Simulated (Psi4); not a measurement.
# M06-L/def2-SVP run of C2H3ClSi (SMILES ClC1=C[SiH2]1), part 2 of 2

Psi4 1.11. Earlier steps stand in the parts before.

## (3) The triplet: energy and forces at UM06-L/def2-SVP

calc.inp reads:

```
memory 1600 MB

molecule mol {
  0 3
  Cl    -1.169200    -2.293300     0.411500
  C     -0.358000    -0.819900     0.163200
  C      0.836800    -0.330000     0.466700
  Si    -0.185900     0.871600    -0.438900
  H      1.727500    -0.673800     0.975600
  H     -0.837800     2.011300     0.248800
  H      0.047800     1.166200    -1.872600
  units angstrom
  symmetry c1
}

set basis def2-SVP
set reference uks
set puream true
set e_convergence 1e-09
set d_convergence 1e-08
set scf_type pk
set dft_radial_points 99
set dft_spherical_points 590
set maxiter 100

E, wfn = gradient("m06-l", return_wfn=True)
```

Command:

```
psi4 calc.inp calc.out -n 1
```

calc.out:

```text
Psi4 1.11 release

gradient() will perform analytic gradient computation.

   => Loading Basis Set <=

    Name: DEF2-SVP
    Role: ORBITAL
    Keyword: BASIS

         ---------------------------------------------------------
                                   SCF
                              UKS Reference
                        1 Threads,   1525 MiB Core
         ---------------------------------------------------------

  ==> Geometry <==

    Molecular point group: c1
    Full point group: C1

    Geometry (in Angstrom), charge = 0, multiplicity = 3:

       Center              X                  Y                   Z               Mass
    ------------   -----------------  -----------------  -----------------  -----------------
         CL          -0.731316441538    -1.547657617312     0.311286458102    34.968852682000
         C            0.079883558462    -0.074257617312     0.062986458102    12.000000000000
         C            1.274683558462     0.415642382688     0.366486458102    12.000000000000
         SI           0.251983558462     1.617242382688    -0.539113541898    27.976926534650
         H            2.165383558462     0.071842382688     0.875386458102     1.007825032230
         H           -0.399916441538     2.756942382688     0.148586458102     1.007825032230
         H            0.485683558462     1.911842382688    -1.972813541898     1.007825032230

  Running in c1 symmetry.

  Rotational constants: A =      0.53782  B =      0.08216  C =      0.07314 [cm^-1]
  Rotational constants: A =  16123.40411  B =   2463.19322  C =   2192.80981 [MHz]
  Nuclear repulsion =  179.922318629891919

  Charge       = 0
  Multiplicity = 3
  Electrons    = 46
  Nalpha       = 24
  Nbeta        = 22

  ==> Algorithm <==

  SCF Algorithm Type is PK.
  DIIS enabled.
  MOM disabled.
  Fractional occupation disabled.
  Guess Type is SAD.
  Energy threshold   = 1.00e-09
  Density threshold  = 1.00e-08
  Integral threshold = 1.00e-12

  ==> Primary Basis <==

  Basis Set: DEF2-SVP
    Blend: DEF2-SVP
    Number of shells: 37
    Number of basis functions: 79
    Number of Cartesian functions: 83
    Spherical Harmonics?: true
    Max angular momentum: 2

  ==> DFT Potential <==

   => LibXC <=

    Version 7.1.2

   => Composite Functional: M06-L <=

    M06-L Meta-GGA XC Functional

    Deriv               =              1
    GGA                 =           TRUE
    Meta                =           TRUE

    Exchange Hybrid     =          FALSE
    MP2 Hybrid          =          FALSE

   => Exchange Functionals <=

    1.0000   XC_MGGA_X_M06_L

   => Correlation Functionals <=

    1.0000   XC_MGGA_C_M06_L

   => LibXC Density Thresholds  <==

    XC_MGGA_C_M06_L:  1.00E-12
    XC_MGGA_X_M06_L:  1.00E-15

   => Molecular Quadrature <=

    Radial Scheme          =       TREUTLER
    Pruning Scheme         =           NONE
    Nuclear Scheme         =       TREUTLER

    Blocking Scheme        =         OCTREE
    BS radius alpha        =              1
    Pruning alpha          =              1
    Radial Points          =             99
    Spherical Points       =            590
    Total Points           =         386699
    Total Blocks           =           2782
    Max Points             =            256
    Max Functions          =             77
    Weights Tolerance      =       1.00E-15

  ==> Integral Setup <==

  Using in-core PK algorithm.
   Calculation information:
      Number of atoms:                   7
      Number of AO shells:              37
      Number of primitives:             75
      Number of atomic orbitals:        83
      Number of basis functions:        79

      Integral cutoff                 1.00e-12
      Number of threads:                 1

  Performing in-core PK
  Using 9988760 doubles for integral storage.
  We computed 223535 shell quartets total.
  Whereas there are 247456 unique shell quartets.

  ==> DiskJK: Disk-Based J/K Matrices <==

    J tasked:                  Yes
    K tasked:                   No
    wK tasked:                  No
    Memory [MiB]:              297
    Schwarz Cutoff:          1E-12

  Cached 33.4% of DFT collocation blocks in 0.572 [GiB].

  Minimum eigenvalue in the overlap matrix is 2.3200125941E-03.
  Reciprocal condition number of the overlap matrix is 4.6023660415E-04.
    Using symmetric orthogonalization.

  ==> Pre-Iterations <==

  SCF Guess: Superposition of Atomic Densities via on-the-fly atomic UHF (no occupation information).

   -------------------------
    Irrep   Nso     Nmo
   -------------------------
     A         79      79
   -------------------------
    Total      79      79
   -------------------------

  ==> Iterations <==

                        Total Energy        Delta E     RMS |[F,P]|

   @UKS iter SAD:  -827.22269746592667   -8.27223e+02   0.00000e+00
   @UKS iter   1:  -826.40950459733847    8.13193e-01   1.35441e-02 ADIIS/DIIS
   @UKS iter   2:  -824.09326440875270    2.31624e+00   2.60463e-02 ADIIS/DIIS
   @UKS iter   3:  -827.08352986830891   -2.99027e+00   4.28887e-03 ADIIS/DIIS
   @UKS iter   4:  -827.13625833577044   -5.27285e-02   2.33797e-03 ADIIS/DIIS
   @UKS iter   5:  -827.15937402121665   -2.31157e-02   8.46629e-04 ADIIS/DIIS
   @UKS iter   6:  -827.16233611581572   -2.96209e-03   1.84729e-04 ADIIS/DIIS
   @UKS iter   7:  -827.16249807260056   -1.61957e-04   4.66994e-05 DIIS
   @UKS iter   8:  -827.16250437236215   -6.29976e-06   3.29812e-05 DIIS
   @UKS iter   9:  -827.16250893272263   -4.56036e-06   7.87522e-06 DIIS
   @UKS iter  10:  -827.16250925184397   -3.19121e-07   2.39930e-06 DIIS
   @UKS iter  11:  -827.16250928187264   -3.00287e-08   6.48258e-07 DIIS
   @UKS iter  12:  -827.16250928428087   -2.40823e-09   1.85178e-07 DIIS
   @UKS iter  13:  -827.16250928447460   -1.93722e-10   6.49338e-08 DIIS
   @UKS iter  14:  -827.16250928449563   -2.10321e-11   1.34668e-08 DIIS
   @UKS iter  15:  -827.16250928449585   -2.27374e-13   3.62139e-09 DIIS
  Energy and wave function converged.

  ==> Post-Iterations <==

   Electrons on quadrature grid:
      Nalpha   =   24.0000000106 ; deviation = 1.062e-08
      Nbeta    =   22.0000000286 ; deviation = 2.859e-08
      Ntotal   =   46.0000000392 ; deviation = 3.921e-08

   @Spin Contamination Metric:   1.601452261E-02
   @S^2 Expected:                2.000000000E+00
   @S^2 Observed:                2.016014523E+00
   @S   Expected:                1.000000000E+00
   @S   Observed:                1.000000000E+00

    Orbital Energies [Eh]
    ---------------------

    Alpha Occupied:

       1A   -101.163851     2A    -65.826974     3A    -10.097253
       4A    -10.071798     5A     -9.431516     6A     -7.143863
       7A     -7.137018     8A     -7.132738     9A     -5.267541
      10A     -3.578622    11A     -3.577930    12A     -3.576760
      13A     -0.854967    14A     -0.774459    15A     -0.521224
      16A     -0.500633    17A     -0.448211    18A     -0.396984
      19A     -0.361765    20A     -0.339457    21A     -0.289434
      22A     -0.283138    23A     -0.251408    24A     -0.081431

    Alpha Virtual:

      25A     -0.031786    26A      0.036475    27A      0.042281
      28A      0.062163    29A      0.096909    30A      0.137377
      31A      0.182398    32A      0.272179    33A      0.322393
      34A      0.350496    35A      0.375995    36A      0.410506
      37A      0.413136    38A      0.443260    39A      0.493981
      40A      0.506071    41A      0.549849    42A      0.553934
      43A      0.575341    44A      0.583397    45A      0.614394
      46A      0.639539    47A      0.672551    48A      0.730749
      49A      0.731587    50A      0.736036    51A      0.758681
      52A      0.792573    53A      0.839332    54A      0.867043
      55A      0.874674    56A      0.950291    57A      0.966172
      58A      1.052765    59A      1.097029    60A      1.287403
      61A      1.374988    62A      1.404499    63A      1.551440
      64A      1.572578    65A      1.605667    66A      1.643740
      67A      1.665510    68A      1.803465    69A      1.822333
      70A      1.991328    71A      2.024985    72A      2.030385
      73A      2.160620    74A      2.305166    75A      2.317001
      76A      2.414703    77A      2.447927    78A      2.752620
      79A      3.151073

    Beta Occupied:

       1A   -101.162385     2A    -65.827567     3A    -10.084521
       4A    -10.058215     5A     -9.430406     6A     -7.143019
       7A     -7.132757     8A     -7.131592     9A     -5.268012
      10A     -3.579228    11A     -3.578944    12A     -3.577298
      13A     -0.832172    14A     -0.736621    15A     -0.497548
      16A     -0.476019    17A     -0.434730    18A     -0.353706
      19A     -0.350861    20A     -0.322369    21A     -0.278201
      22A     -0.239125

    Beta Virtual:

      23A     -0.201267    24A     -0.018743    25A      0.027240
      26A      0.039336    27A      0.053932    28A      0.068354
      29A      0.112934    30A      0.142955    31A      0.180675
      32A      0.280476    33A      0.325482    34A      0.357399
      35A      0.375223    36A      0.414698    37A      0.429354
      38A      0.457172    39A      0.500008    40A      0.507288
      41A      0.540982    42A      0.602482    43A      0.602494
      44A      0.620033    45A      0.625668    46A      0.639281
      47A      0.684368    48A      0.745692    49A      0.752028
      50A      0.754003    51A      0.777191    52A      0.802126
      53A      0.846928    54A      0.880449    55A      0.885516
      56A      0.956188    57A      0.985903    58A      1.054618
      59A      1.091073    60A      1.284939    61A      1.382320
      62A      1.443576    63A      1.548537    64A      1.579014
      65A      1.591454    66A      1.671559    67A      1.699192
      68A      1.814430    69A      1.880612    70A      2.046639
      71A      2.089569    72A      2.102774    73A      2.216370
      74A      2.331091    75A      2.338817    76A      2.442274
      77A      2.529468    78A      2.765079    79A      3.073298

    Final Occupation by Irrep:
              A
    DOCC [    22 ]
    SOCC [     2 ]
    NA   [    24 ]
    NB   [    22 ]

  @UKS Final Energy:  -827.16250928449585

   => Energetics <=

    Nuclear Repulsion Energy =            179.9223186298919188
    One-Electron Energy =               -1497.7645680783289208
    Two-Electron Energy =                 551.8497136606749791
    DFT Exchange-Correlation Energy =     -61.1699734967337605
    Empirical Dispersion Energy =           0.0000000000000000
    VV10 Nonlocal Energy =                  0.0000000000000000
    Total Energy =                       -827.1625092844958544

  UHF NO Occupations:
  HONO-2 :   22  A 1.9957380
  HONO-1 :   23  A 1.0000000
  HONO-0 :   24  A 1.0000000
  LUNO+0 :   25  A 0.0042620
  LUNO+1 :   26  A 0.0016685
  LUNO+2 :   27  A 0.0009267
  LUNO+3 :   28  A 0.0005918

Computation Completed

Properties will be evaluated at   0.000000,   0.000000,   0.000000 [a0]

Properties computed using the SCF density matrix

 Multipole Moments:

 ------------------------------------------------------------------------------------
     Multipole            Electronic (a.u.)      Nuclear  (a.u.)        Total (a.u.)
 ------------------------------------------------------------------------------------

 L = 1.  Multiply by 2.5417464519 to convert [e a0] to [Debye]
 Dipole X            :         -2.6780077            2.7853499            0.1073422
 Dipole Y            :         -5.4174342            5.8962282            0.4787940
 Dipole Z            :          1.0402940           -1.1862244           -0.1459304
 Magnitude           :                                                    0.5119196

 ------------------------------------------------------------------------------------

	total time  =         39 seconds =       0.65 minutes

         ------------------------------------------------------------
                                   SCF GRAD
         ------------------------------------------------------------

  ==> Geometry <==

    Molecular point group: c1
    Full point group: C1

    Geometry (in Angstrom), charge = 0, multiplicity = 3:

       Center              X                  Y                   Z               Mass
    ------------   -----------------  -----------------  -----------------  -----------------
         CL          -0.731316441538    -1.547657617312     0.311286458102    34.968852682000
         C            0.079883558462    -0.074257617312     0.062986458102    12.000000000000
         C            1.274683558462     0.415642382688     0.366486458102    12.000000000000
         SI           0.251983558462     1.617242382688    -0.539113541898    27.976926534650
         H            2.165383558462     0.071842382688     0.875386458102     1.007825032230
         H           -0.399916441538     2.756942382688     0.148586458102     1.007825032230
         H            0.485683558462     1.911842382688    -1.972813541898     1.007825032230

  Nuclear repulsion =  179.922318629891919

  ==> Basis Set <==

  Basis Set: DEF2-SVP
    Blend: DEF2-SVP
    Number of shells: 37
    Number of basis functions: 79
    Number of Cartesian functions: 83
    Spherical Harmonics?: true
    Max angular momentum: 2

  ==> DirectJKGrad: Integral-Direct SCF Gradients <==

    Gradient:                    1
    J tasked:                  Yes
    K tasked:                   No
    wK tasked:                  No
    Integrals threads:           1
    Schwarz Cutoff:          1E-12

  ==> DFT Potential <==

   => LibXC <=

    Version 7.1.2

   => Composite Functional: M06-L <=

    M06-L Meta-GGA XC Functional

    Deriv               =              1
    GGA                 =           TRUE
    Meta                =           TRUE

    Exchange Hybrid     =          FALSE
    MP2 Hybrid          =          FALSE

   => Exchange Functionals <=

    1.0000   XC_MGGA_X_M06_L

   => Correlation Functionals <=

    1.0000   XC_MGGA_C_M06_L

   => LibXC Density Thresholds  <==

    XC_MGGA_C_M06_L:  1.00E-12
    XC_MGGA_X_M06_L:  1.00E-15

   => Molecular Quadrature <=

    Radial Scheme          =       TREUTLER
    Pruning Scheme         =           NONE
    Nuclear Scheme         =       TREUTLER

    Blocking Scheme        =         OCTREE
    BS radius alpha        =              1
    Pruning alpha          =              1
    Radial Points          =             99
    Spherical Points       =            590
    Total Points           =         386699
    Total Blocks           =           2782
    Max Points             =            256
    Max Functions          =             77
    Weights Tolerance      =       1.00E-15

  -Total Gradient:
     Atom            X                  Y                   Z
    ------   -----------------  -----------------  -----------------
       1       -0.003159945253    -0.001289998315    -0.000797017153
       2        0.174089643605     0.064883078289     0.046794982920
       3       -0.169661299703    -0.059470300104    -0.047102193856
       4        0.007397069026    -0.005159259797     0.005152201818
       5       -0.005834464594    -0.001259100902    -0.001942939893
       6       -0.000762992176     0.000435568118    -0.002560487261
       7       -0.002053451816     0.001676603662     0.000534599517

	total time  =          5 seconds =       0.08 minutes

    Psi4 run time: 0:00:44.31
```

Run time: 46 s. Hardware: 1 thread of Intel Xeon Platinum 8488C (Sapphire Rapids), shared host; peak memory 0.89 GiB.

## (4) Results

This closing draws on all 2 parts.

At M06-L/def2-SVP:

| quantity | value |
| --- | --- |
| singlet: total energy | -827.33522 Eh |
| singlet: dipole moment | 1.21 D |
| singlet: HOMO energy | -6.73 eV |
| singlet: LUMO energy | -1.03 eV |
| singlet: HOMO–LUMO gap | 5.69 eV |
| triplet: total energy | -827.16251 Eh |
| triplet: dipole moment | 1.30 D |
| triplet: HOMO energy (highest over α and β) | -2.22 eV |
| triplet: ⟨S²⟩ | 2.016 |
| triplet: largest force on an atom | 9.852 eV/Å |
| vertical energy of the triplet above the singlet | 4.700 eV |

At this shape the triplet lies 4.70 eV (453 kJ/mol) above the singlet. Mulliken charges (singlet) run from -0.20 on C3 to +0.42 on Si4; they depend strongly on the basis.
